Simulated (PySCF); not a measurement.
# tiglic acid (C5H8O2): runs on many settings

Which settings matter for tiglic acid (C5H8O2) (`C/C=C(\C)C(=O)O`)?

Computed with PySCF 2.14.0, with density-fitted response routines of our own, on a single molecule in the gas phase. Atoms are numbered from 0 throughout.

### Step 1. The starting structure

15 atoms, charge 0, multiplicity 1; geometry from: GFN2-xTB.

Bonds of the start (Å): C0–C1 1.49, C1–C2 1.34, C2–C3 1.50, C2–C4 1.48, C4–O5 1.21, C4–O6 1.35, C0–H7 1.09, C0–H8 1.09, C0–H9 1.09, C1–H10 1.08, C3–H11 1.09, C3–H12 1.09, C3–H13 1.08, O6–H14 0.97.

### Step 2. Spin-spin couplings: KT2/MINI

Job settings and geometry (Å):

```
{"job": {"kind": "j", "xc": "KT2", "basis": "MINI", "grid": 4, "scf": {"level_shift": 0.3}}, "charge": 0, "multiplicity": 1}
C     -2.063293     0.602983     0.097051
C     -0.590748     0.783386     0.196368
C      0.354177    -0.159348     0.134956
C      0.143935    -1.630772    -0.049290
C      1.779339     0.217680     0.256125
O      2.698089    -0.564442     0.212964
O      1.994888     1.537614     0.423020
H     -2.446089     1.189443    -0.738189
H     -2.537418     0.980900     1.002813
H     -2.352096    -0.433633    -0.041906
H     -0.272861     1.808339     0.334012
H      0.573399    -2.167811     0.794758
H      0.670652    -1.963821    -0.941892
H     -0.905751    -1.886677    -0.138232
H      2.949364     1.694148     0.493083
```

Method: KT2/MINI indirect spin-spin coupling, non-relativistic, gas phase.

On the command line:

```console
OMP_NUM_THREADS=1 python probes_run.py task.json out
```

One launch serves the whole session: the jobs run in the order shown.

The program printed:

```text
final grid: 325224 points
cycle   1  E = -348.4224275901  dE =  1.331e+00  |g| = 7.457e-01  |ddm| = 5.799e+00
cycle   2  E = -348.4722251441  dE = -4.980e-02  |g| = 7.841e-01  |ddm| = 2.093e+00
cycle   3  E = -348.6051576892  dE = -1.329e-01  |g| = 2.873e-01  |ddm| = 7.159e-01
cycle   4  E = -348.6251876254  dE = -2.003e-02  |g| = 1.225e-01  |ddm| = 2.576e-01
cycle   5  E = -348.6294066317  dE = -4.219e-03  |g| = 4.089e-02  |ddm| = 1.204e-01
cycle   6  E = -348.6299473317  dE = -5.407e-04  |g| = 1.283e-02  |ddm| = 4.701e-02
cycle   7  E = -348.6300095033  dE = -6.217e-05  |g| = 5.047e-03  |ddm| = 1.482e-02
cycle   8  E = -348.6300211990  dE = -1.170e-05  |g| = 2.256e-03  |ddm| = 6.885e-03
cycle   9  E = -348.6300234899  dE = -2.291e-06  |g| = 1.338e-03  |ddm| = 3.158e-03
cycle  10  E = -348.6300242452  dE = -7.553e-07  |g| = 7.424e-04  |ddm| = 1.724e-03
cycle  11  E = -348.6300244732  dE = -2.280e-07  |g| = 4.285e-04  |ddm| = 9.544e-04
cycle  12  E = -348.6300245480  dE = -7.488e-08  |g| = 2.647e-04  |ddm| = 5.471e-04
cycle  13  E = -348.6300245751  dE = -2.702e-08  |g| = 1.674e-04  |ddm| = 3.258e-04
cycle  14  E = -348.6300245858  dE = -1.073e-08  |g| = 9.817e-05  |ddm| = 1.992e-04
cycle  15  E = -348.6300245895  dE = -3.727e-09  |g| = 6.052e-05  |ddm| = 1.197e-04
cycle  16  E = -348.6300245909  dE = -1.345e-09  |g| = 3.852e-05  |ddm| = 7.118e-05
cycle  17  E = -348.6300245914  dE = -5.347e-10  |g| = 2.429e-05  |ddm| = 4.388e-05
level shift removed, Fock matrix diagonalised once more
converged SCF energy = -348.6300245914

Indirect spin-spin couplings (Hz)
  i      j    bonds     total        FC       PSO       DSO        SD
  0 C    1 C    1     20.028    21.649    -1.828     0.207         -
  0 C    2 C    2     -1.997    -1.599    -0.384    -0.014         -
  0 C    3 C    3      1.423     1.568    -0.147     0.002         -
  0 C    4 C    3      2.611     2.583     0.068    -0.040         -
  0 C    7 H    1     67.224    66.239     0.169     0.816         -
  0 C    8 H    1     67.181    66.196     0.169     0.816         -
  0 C    9 H    1     68.403    67.404     0.138     0.861         -
  0 C   10 H    2     -1.465    -0.986    -0.279    -0.200         -
  0 C   11 H    4     -0.948    -0.739    -0.014    -0.195         -
  0 C   12 H    4     -0.943    -0.733    -0.014    -0.196         -
  0 C   13 H    4      0.196     0.007    -0.053     0.241         -
  0 C   14 H    5     -0.350    -0.011     0.029    -0.369         -
  1 C    2 C    1     34.266    42.344    -8.370     0.292         -
  1 C    3 C    2     -1.720    -1.306    -0.392    -0.023         -
  1 C    4 C    2     -1.162    -1.308     0.096     0.051         -
  1 C    5 O    3     -1.294    -0.302    -1.042     0.050         -
  1 C    6 O    3     -0.647    -0.563    -0.061    -0.023         -
  1 C    7 H    2     -6.226    -6.090    -0.062    -0.075         -
  1 C    8 H    2     -6.240    -6.105    -0.061    -0.074         -
  1 C    9 H    2     -4.499    -4.102    -0.279    -0.117         -
  1 C   10 H    1     84.665    83.617    -0.165     1.213         -
  1 C   11 H    3      4.291     4.706    -0.113    -0.302         -
  1 C   12 H    3      4.290     4.706    -0.112    -0.304         -
  1 C   13 H    3      1.174     1.543    -0.423     0.054         -
  1 C   14 H    4     -0.699    -0.220     0.048    -0.527         -
  2 C    3 C    1     23.280    24.560    -1.541     0.261         -
  2 C    4 C    1     31.889    33.409    -1.911     0.391         -
  2 C    5 O    2      0.163     0.237    -0.080     0.006         -
  2 C    6 O    2    -10.285   -10.528     0.259    -0.015         -
  2 C    7 H    3      4.617     4.962    -0.086    -0.259         -
  2 C    8 H    3      4.631     4.976    -0.086    -0.259         -
  2 C    9 H    3      1.728     1.988    -0.365     0.105         -
  2 C   10 H    2     -5.155    -3.386    -1.642    -0.127         -
  2 C   11 H    2     -5.829    -5.885    -0.015     0.071         -
  2 C   12 H    2     -5.819    -5.875    -0.016     0.071         -
  2 C   13 H    2     -3.070    -2.907    -0.172     0.009         -
  2 C   14 H    3      4.281     4.982    -0.054    -0.648         -
  3 C    4 C    2      0.707     0.711    -0.058     0.054         -
  3 C    5 O    3     -0.226    -0.266     0.050    -0.010         -
  3 C    6 O    3     -0.369    -0.424     0.012     0.042         -
  3 C    7 H    4     -0.985    -0.781    -0.011    -0.192         -
  3 C    8 H    4     -0.988    -0.785    -0.011    -0.192         -
  3 C    9 H    4      0.275     0.063    -0.046     0.258         -
  3 C   10 H    3      3.806     4.309    -0.068    -0.436         -
  3 C   11 H    1     67.995    66.954     0.105     0.937         -
  3 C   12 H    1     67.975    66.933     0.105     0.937         -
  3 C   13 H    1     69.143    68.088     0.122     0.934         -
  4 C    5 O    1     39.213    29.673     9.737    -0.197         -
  4 C    6 O    1     26.398    21.092     5.499    -0.192         -
  4 C    7 H    4     -1.146    -1.059     0.069    -0.157         -
  4 C    8 H    4     -1.149    -1.062     0.069    -0.157         -
  4 C    9 H    4     -0.415    -0.364     0.100    -0.150         -
  4 C   10 H    3      3.300     3.171    -0.104     0.233         -
  4 C   11 H    3      0.955     0.894    -0.102     0.163         -
  4 C   12 H    3      0.960     0.899    -0.103     0.164         -
  4 C   13 H    3      4.336     4.532     0.095    -0.291         -
  4 C   14 H    2     -4.756    -3.221    -1.223    -0.312         -
  5 O   10 H    4      0.691     0.328     0.169     0.194         -
  5 O   11 H    4      0.215     0.160     0.153    -0.098         -
  5 O   12 H    4      0.216     0.161     0.154    -0.099         -
  5 O   14 H    3      3.840     0.417     3.456    -0.033         -
  6 O    7 H    5      0.154     0.109    -0.022     0.068         -
  6 O    8 H    5      0.155     0.110    -0.022     0.068         -
  6 O    9 H    5     -0.185    -0.309    -0.000     0.124         -
  6 O   10 H    4      0.250     0.502     0.007    -0.259         -
  6 O   11 H    4      0.206     0.011     0.045     0.150         -
  6 O   12 H    4      0.205     0.010     0.045     0.150         -
  6 O   13 H    4     -0.610    -0.789    -0.002     0.181         -
  6 O   14 H    1     -7.664    -1.081    -5.809    -0.775         -
  7 H    8 H    2    -12.487   -11.089     0.720    -2.118         -
  7 H    9 H    2    -10.272    -8.841     0.695    -2.126         -
  7 H   10 H    3      1.771     2.020     0.073    -0.321         -
  7 H   11 H    5      0.806     1.802     0.267    -1.263         -
  7 H   12 H    5      0.976     1.579     0.118    -0.721         -
  7 H   13 H    5     -0.274     0.036     0.063    -0.373         -
  7 H   14 H    6     -1.118    -0.094     0.162    -1.186         -
  8 H    9 H    2    -10.284    -8.856     0.695    -2.123         -
  8 H   10 H    3      1.765     2.016     0.074    -0.326         -
  8 H   11 H    5      0.999     1.597     0.116    -0.714         -
  8 H   12 H    5      0.802     1.798     0.267    -1.263         -
  8 H   13 H    5     -0.273     0.037     0.063    -0.372         -
  8 H   14 H    6     -1.118    -0.094     0.162    -1.186         -
  9 H   10 H    3      5.387     7.475     0.449    -2.537         -
  9 H   11 H    5     -0.217     0.048     0.048    -0.312         -
  9 H   12 H    5     -0.223     0.046     0.049    -0.318         -
  9 H   13 H    5      1.056    -1.538    -0.644     3.238         -
  9 H   14 H    6     -1.088     0.090     0.213    -1.391         -
 10 H   11 H    4     -2.786    -1.542     0.272    -1.516         -
 10 H   12 H    4     -2.774    -1.529     0.272    -1.517         -
 10 H   13 H    4     -1.811    -0.448     0.214    -1.577         -
 10 H   14 H    5     -1.953     0.084     0.013    -2.050         -
 11 H   12 H    2    -11.745   -10.664     0.615    -1.695         -
 11 H   13 H    2    -10.166    -8.875     0.643    -1.933         -
 11 H   14 H    5     -1.094     0.045     0.214    -1.354         -
 12 H   13 H    2    -10.167    -8.877     0.643    -1.933         -
 12 H   14 H    5     -1.094     0.046     0.214    -1.354         -
 13 H   14 H    5     -0.904     0.489     0.285    -1.678         -
```

Run time: 21 s. Hardware: 1 thread of Intel Xeon Platinum 8259CL at 2.50GHz, shared host; peak memory 0.46 GiB.

This basis has no tight s functions, so the Fermi-contact terms are rough.

A choice of the couplings up to four bonds, sorted by the number of bonds, with means over like pairs; isotopes 13C, 1H, 17O:

```
   pair  bonds  J (Hz)  Fermi contact (Hz)  dihedral (°)
 C1–H10      1    84.7                83.6             –
 C3–H11      1    68.4                67.3             –
  C0–H7      1    67.6                66.6             –
  C4–O5      1    39.2                29.7             –
  C1–C2      1    34.3                42.3             –
  C2–C4      1    31.9                33.4             –
  C4–O6      1    26.4                21.1             –
  C2–C3      1    23.3                24.6             –
  C0–C1      1    20.0                21.6             –
  H7–H8      2   -11.0                -9.6             –
H11–H12      2   -10.7                -9.5             –
  C2–O6      2   -10.3               -10.5             –
  C1–H7      2    -5.7                -5.4             –
 C2–H10      2    -5.2                -3.4             –
 C2–H11      2    -4.9                -4.9             –
 C4–H14      2    -4.8                -3.2             –
  C0–C2      2    -2.0                -1.6             –
  C1–C3      2    -1.7                -1.3             –
 C2–H14      3     4.3                 5.0           180
 O5–H14      3     3.8                 0.4             0
 C3–H10      3     3.8                 4.3           180
  C2–H7      3     3.7                 4.0             –
 C4–H10      3     3.3                 3.2             0
 C1–H11      3     3.3                 3.7             –
 H7–H10      3     3.0                 3.8             –
  C0–C4      3     2.6                 2.6          -180
 C4–H11      3     2.1                 2.1             –
H10–H11      4    -2.5                -1.2             –
```

The spin-dipole term was not solved, so all couplings lack that part.

The response was solved for the nuclei of C, H alone, so couplings that need other nuclei can be missing.

Quadrupole couplings from the field gradients of the same density:

| atom | isotope | eQq/h (MHz) | η |
| --- | --- | --- | --- |
| O6 | 17O | -14.2 | 0.38 |
| O5 | 17O | 12.6 | 0.06 |

### Step 3. NMR shieldings: mPW1PW91/IGLO-II

Job settings and geometry (Å):

```
{"job": {"kind": "nmr", "xc": "mPW1PW91", "basis": "IGLO-II", "pop": true, "scf": {"aux": "sto-3g", "max_cycle": 91}}, "charge": 0, "multiplicity": 1}
C     -1.856964     0.542685     0.087346
C     -0.531673     0.705047     0.176731
C      0.318759    -0.143413     0.121460
C      0.129542    -1.467695    -0.044361
C      1.601405     0.195912     0.230512
O      2.428280    -0.507998     0.191668
O      1.795399     1.383853     0.380718
H     -2.201480     1.070499    -0.664370
H     -2.283676     0.882810     0.902532
H     -2.116886    -0.390270    -0.037715
H     -0.245575     1.627505     0.300611
H      0.516059    -1.951030     0.715282
H      0.603587    -1.767439    -0.847703
H     -0.815176    -1.698009    -0.124409
H      2.654428     1.524733     0.443775
```

Level: GIAO mPW1PW91/IGLO-II NMR shielding, non-relativistic, gas phase.

The program printed:

```text
final grid: 121432 points
cycle   1  E = -350.2175529533  dE =  2.517e+00  |g| = 7.256e-01  |ddm| = 3.601e+00
cycle   2  E = -350.2395929879  dE = -2.204e-02  |g| = 7.370e-01  |ddm| = 1.321e+00
cycle   3  E = -350.3283006789  dE = -8.871e-02  |g| = 1.862e-01  |ddm| = 9.132e-01
cycle   4  E = -350.3338790260  dE = -5.578e-03  |g| = 9.292e-02  |ddm| = 2.116e-01
cycle   5  E = -350.3353909599  dE = -1.512e-03  |g| = 1.405e-02  |ddm| = 7.782e-02
cycle   6  E = -350.3354242313  dE = -3.327e-05  |g| = 6.480e-03  |ddm| = 1.586e-02
cycle   7  E = -350.3354328740  dE = -8.643e-06  |g| = 2.145e-03  |ddm| = 6.996e-03
cycle   8  E = -350.3354338835  dE = -1.009e-06  |g| = 4.065e-04  |ddm| = 1.972e-03
cycle   9  E = -350.3354339216  dE = -3.810e-08  |g| = 9.240e-05  |ddm| = 4.713e-04
cycle  10  E = -350.3354339235  dE = -1.952e-09  |g| = 2.726e-05  |ddm| = 1.160e-04
cycle  11  E = -350.3354339237  dE = -1.739e-10  |g| = 6.157e-06  |ddm| = 4.001e-05
converged SCF energy = -350.3354339237

GIAO shielding tensors (ppm)
atom      isotropic    diamagn.    paramagn.     s11        s22        s33       span
  0 C      191.109     245.493     -54.384    186.591    191.208    195.528      8.936
  1 C      120.596     259.996    -139.401     28.996    134.028    198.762    169.767
  2 C      142.322     261.542    -119.220     70.157    145.653    211.156    140.999
  3 C      191.765     244.887     -53.122    188.445    192.005    194.847      6.403
  4 C      104.301     258.869    -154.568     42.492    129.351    141.059     98.567
  5 O       76.158     401.551    -325.393   -122.907     -7.925    359.305    482.212
  6 O      213.829     395.269    -181.441    137.586    205.641    298.259    160.673
  7 H       39.643      38.376       1.266     36.128     37.186     45.613      9.485
  8 H       39.645      37.992       1.653     36.136     37.184     45.615      9.479
  9 H       38.975      41.204      -2.229     34.220     40.398     42.306      8.086
 10 H       33.756      42.897      -9.140     31.108     32.020     38.141      7.032
 11 H       39.442      39.722      -0.280     35.444     37.819     45.063      9.619
 12 H       39.437      40.020      -0.583     35.431     37.835     45.046      9.615
 13 H       39.258      41.298      -2.040     34.280     39.936     43.557      9.277
 14 H       37.641      43.984      -6.343     33.148     34.021     45.755     12.607
```

Run time: 24 s. Hardware: 1 thread of Intel Xeon Platinum 8259CL at 2.50GHz, shared host; peak memory 0.5 GiB.

The run ended normally, but its values are not to be used for the molecule: all coordinates were scaled by 0.9; the fitting basis sto-3g is not made for Coulomb and exchange fitting here.

### Step 4. Excited states and response: CAM-B3LYP/pcSseg-1

Job settings and geometry (Å):

```
{"job": {"kind": "uv", "xc": "CAM-B3LYP", "basis": "pcSseg-1", "nstates": 3, "ntriplets": 2, "tda": false, "scf": {"conv": 1e-07}}, "charge": 0, "multiplicity": 1}
C     -2.063293     0.602983     0.097051
C     -0.590748     0.783386     0.196368
C      0.354177    -0.159348     0.134956
C      0.143935    -1.630772    -0.049290
C      1.779339     0.217680     0.256125
O      2.698089    -0.564442     0.212964
O      1.994888     1.537614     0.423020
H     -2.446089     1.189443    -0.738189
H     -2.537418     0.980900     1.002813
H     -2.352096    -0.433633    -0.041906
H     -0.272861     1.808339     0.334012
H      0.573399    -2.167811     0.794758
H      0.670652    -1.963821    -0.941892
H     -0.905751    -1.886677    -0.138232
H      2.949364     1.694148     0.493083
```

With the program's defaults for keys left out, this is: TDDFT CAM-B3LYP/pcSseg-1, vertical, gas phase, core orbitals frozen in the response.

The program printed:

```text
final grid: 121432 points
cycle   1  E = -345.4330779290  dE =  1.227e+00  |g| = 9.755e-01  |ddm| = 3.444e+00
cycle   2  E = -345.2628815778  dE =  1.702e-01  |g| = 1.423e+00  |ddm| = 1.945e+00
cycle   3  E = -345.6054320111  dE = -3.426e-01  |g| = 1.920e-01  |ddm| = 1.281e+00
cycle   4  E = -345.6113459368  dE = -5.914e-03  |g| = 7.176e-02  |ddm| = 1.758e-01
cycle   5  E = -345.6121730223  dE = -8.271e-04  |g| = 1.470e-02  |ddm| = 5.384e-02
cycle   6  E = -345.6122209682  dE = -4.795e-05  |g| = 4.673e-03  |ddm| = 1.630e-02
cycle   7  E = -345.6122262022  dE = -5.234e-06  |g| = 1.493e-03  |ddm| = 5.424e-03
cycle   8  E = -345.6122268276  dE = -6.254e-07  |g| = 6.930e-04  |ddm| = 2.060e-03
cycle   9  E = -345.6122269641  dE = -1.365e-07  |g| = 1.309e-04  |ddm| = 1.106e-03
cycle  10  E = -345.6122269700  dE = -5.890e-09  |g| = 6.554e-05  |ddm| = 1.962e-04
converged SCF energy = -345.6122269700

Static polarisability (au): isotropic 60.645, principal 37.192 60.043 84.700

Singlet excitations
state   eV       nm        f      main configurations
  1   5.3060    233.7   0.00004   H-1->L 0.93
  2   6.2505    198.4   0.42457   H->L 0.96
  3   7.6096    162.9   0.07294   H-2->L 0.83, H-1->L+1 0.09

Triplet excitations (Tamm-Dancoff, eV): 3.8289 4.8580
```

Run time: 26 s. Hardware: 1 thread of Intel Xeon Platinum 8259CL at 2.50GHz, shared host; peak memory 0.8 GiB.

The orbitals next to the gap, with their largest atomic shares:

| orbital | eV | atoms |
| --- | --- | --- |
| HOMO−3 | -11.59 | C1 20 %, C0 16 %, C3 16 % |
| HOMO−2 | -10.60 | O6 48 %, O5 43 %, C4 6 % |
| HOMO−1 | -9.43 | O5 69 %, O6 11 %, C4 7 % |
| HOMO | -8.81 | C2 37 %, C1 35 %, O5 6 % |
| LUMO | 0.18 | C1 35 %, C4 22 %, C2 16 % |
| LUMO+1 | 2.27 | H14 48 %, H10 10 %, O6 8 % |
| LUMO+2 | 2.42 | H14 26 %, H9 13 %, H8 11 % |

With each of the 3 states as a Gaussian band of 0.4 eV half-width at 1/e, the curve within the window shown has maxima at 199 nm (ε 17,000), 163 nm (ε 3,000) L/(mol cm). Beyond the last state computed it falls off for lack of states. The curve at chosen wavelengths:

```json
{"nm": "157", "ε (L/mol/cm)": "1683"}
{"nm": "161", "ε (L/mol/cm)": "2763"}
{"nm": "165", "ε (L/mol/cm)": "2826"}
{"nm": "170", "ε (L/mol/cm)": "1663"}
{"nm": "174", "ε (L/mol/cm)": "854"}
{"nm": "178", "ε (L/mol/cm)": "884"}
{"nm": "182", "ε (L/mol/cm)": "2299"}
{"nm": "187", "ε (L/mol/cm)": "6701"}
{"nm": "191", "ε (L/mol/cm)": "11660"}
{"nm": "195", "ε (L/mol/cm)": "15810"}
{"nm": "199", "ε (L/mol/cm)": "17174"}
{"nm": "204", "ε (L/mol/cm)": "14488"}
{"nm": "208", "ε (L/mol/cm)": "10436"}
{"nm": "212", "ε (L/mol/cm)": "6473"}
{"nm": "216", "ε (L/mol/cm)": "3517"}
{"nm": "221", "ε (L/mol/cm)": "1394"}
{"nm": "225", "ε (L/mol/cm)": "594"}
{"nm": "229", "ε (L/mol/cm)": "232"}
{"nm": "233", "ε (L/mol/cm)": "85"}
{"nm": "238", "ε (L/mol/cm)": "23"}
{"nm": "242", "ε (L/mol/cm)": "8"}
{"nm": "246", "ε (L/mol/cm)": "3"}
{"nm": "250", "ε (L/mol/cm)": "1"}
{"nm": "255", "ε (L/mol/cm)": "1"}
{"nm": "259", "ε (L/mol/cm)": "0"}
{"nm": "263", "ε (L/mol/cm)": "0"}
```

Ground-state properties from the same run:

```
           property  computed
  dipole moment (D)      2.41
polarisability (Å³)      8.99
 HOMO–LUMO gap (eV)      8.98
      −ε(HOMO) (eV)      8.81
```

(Part 1 of 2 ends here.)
